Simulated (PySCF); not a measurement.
# PBE/aug-cc-pVDZ run of CHBFO+ (SMILES [O+]#CBF)

What is the vertical singlet–triplet gap of CHBFO+ at PBE/aug-cc-pVDZ? Input form: a Python script.

Program for the calculation: PySCF 2.14.0.

### Step 1. The structure to begin with

CHBFO+: 5 atoms, total charge +1, spin state singlet. SMILES: `[O+]#CBF`. The shape is that of a GFN2-xTB optimisation.

Bond lengths: O1–C2 1.103 Å, C2–B3 1.597 Å, B3–F4 1.267 Å, B3–H5 1.177 Å. Angles: O1–C2–B3 170.6°, C2–B3–F4 119.5°, C2–B3–H5 115.9°, F4–B3–H5 124.6°.

### Step 2. The energy at PBE/aug-cc-pVDZ

The input, calc.py:

```python
from pyscf import gto, dft

system = gto.Mole()
system.atom = '''
O      0.933468    -2.301838     3.001603
C      0.277317    -1.171933     1.378215
B     -0.251163     0.719249    -0.913172
F     -2.294902     0.531372    -2.147655
H      1.335262     2.223131    -1.318972
'''
system.unit = 'bohr'
system.charge = 1
system.max_memory = 1860
system.basis = 'aug-cc-pvdz'
system.spin = 0
system.verbose = 3
system.build()

mf = dft.RKS(system, xc='pbe')
mf.grids.level = 6
mf.conv_tol = 1e-10
mf.kernel()
if not mf.converged:
    mf = mf.newton().run(mf.mo_coeff, mf.mo_occ)

e_tot = mf.e_tot
print('E = %.10f Eh' % e_tot)
```

On the command line:

```console
$ OMP_NUM_THREADS=1 python calc.py
```

Output:

```text
converged SCF energy = -238.084461519595
E = -238.0844615196 Eh
```

It took 20 s on 1 thread of Arm Neoverse V1, shared host; peak memory 0.51 GiB.

### Step 3. The triplet at the same level

The input, job.py:

```python
from pyscf import gto, dft

molecule = gto.M(
    atom=[
    ('O', (0.493970, -1.218080, 1.588380)),
    ('C', (0.146750, -0.620160, 0.729320)),
    ('B', (-0.132910, 0.380610, -0.483230)),
    ('F', (-1.214410, 0.281190, -1.136490)),
    ('H', (0.706590, 1.176430, -0.697970)),
],
    charge=1,
    spin=2,
    max_memory=1860,
    verbose=3,
    basis='aug-cc-pvdz',
)

myscf = dft.UKS(molecule)
myscf.xc = 'pbe'
myscf.grids.level = 6
myscf.conv_tol = 1e-10
myscf.kernel()
if not myscf.converged:
    myscf = myscf.newton().run(myscf.mo_coeff, myscf.mo_occ)

etot = myscf.e_tot
print(f'total energy: {etot:.8f} hartree')
```

On the command line:

```console
$ OMP_NUM_THREADS=1 python job.py
```

Output:

```text
WARN: HOMO -0.170051017748061 >= LUMO -0.381579793327533

WARN: HOMO -0.453975289614365 >= LUMO -0.564255118868227

WARN: HOMO -0.4518862199173 >= LUMO -0.581514747121841

WARN: HOMO -0.440972442756213 >= LUMO -0.612774360725854

WARN: HOMO -0.433482415105877 >= LUMO -0.614430358545913

WARN: HOMO -0.435754243008741 >= LUMO -0.610108812930036

WARN: HOMO -0.43721924111216 >= LUMO -0.610892705508236

WARN: HOMO -0.436658047247911 >= LUMO -0.610262236362524

WARN: HOMO -0.436808923154811 >= LUMO -0.610391867932351

WARN: HOMO -0.436777769282144 >= LUMO -0.610373681366391

WARN: HOMO -0.436778440674327 >= LUMO -0.610367013666829

WARN: HOMO -0.436779068062199 >= LUMO -0.610364460745275

WARN: HOMO -0.436778447301617 >= LUMO -0.610365508975979

WARN: HOMO -0.436778391697575 >= LUMO -0.61036546189727

WARN: HOMO -0.436778523179307 >= LUMO -0.610365375624616

converged SCF energy = -237.916460703109  <S^2> = 2.0025345  2S+1 = 3.0016892
total energy: -237.91646070 hartree
```

Wall time 46 s (1 thread of Arm Neoverse V1, shared host); peak memory 0.53 GiB.

### Step 4. Summary of results

Level: PBE/aug-cc-pVDZ.

| quantity | value |
| --- | --- |
| singlet: total energy | -238.08446 Eh |
| singlet: HOMO energy | -15.92 eV |
| singlet: LUMO energy | -11.77 eV |
| singlet: HOMO–LUMO gap | 4.15 eV |
| triplet: total energy | -237.91646 Eh |
| triplet: HOMO energy (highest over α and β) | -11.89 eV |
| triplet: ⟨S²⟩ | 2.003 |
| vertical energy of the triplet above the singlet | 4.572 eV |

What this shows: At this shape the triplet lies 4.57 eV (105 kcal/mol) above the singlet. Mulliken charges (triplet) run from +0.00 on F4 to +0.65 on H5; in a basis this large or diffuse they mean little.
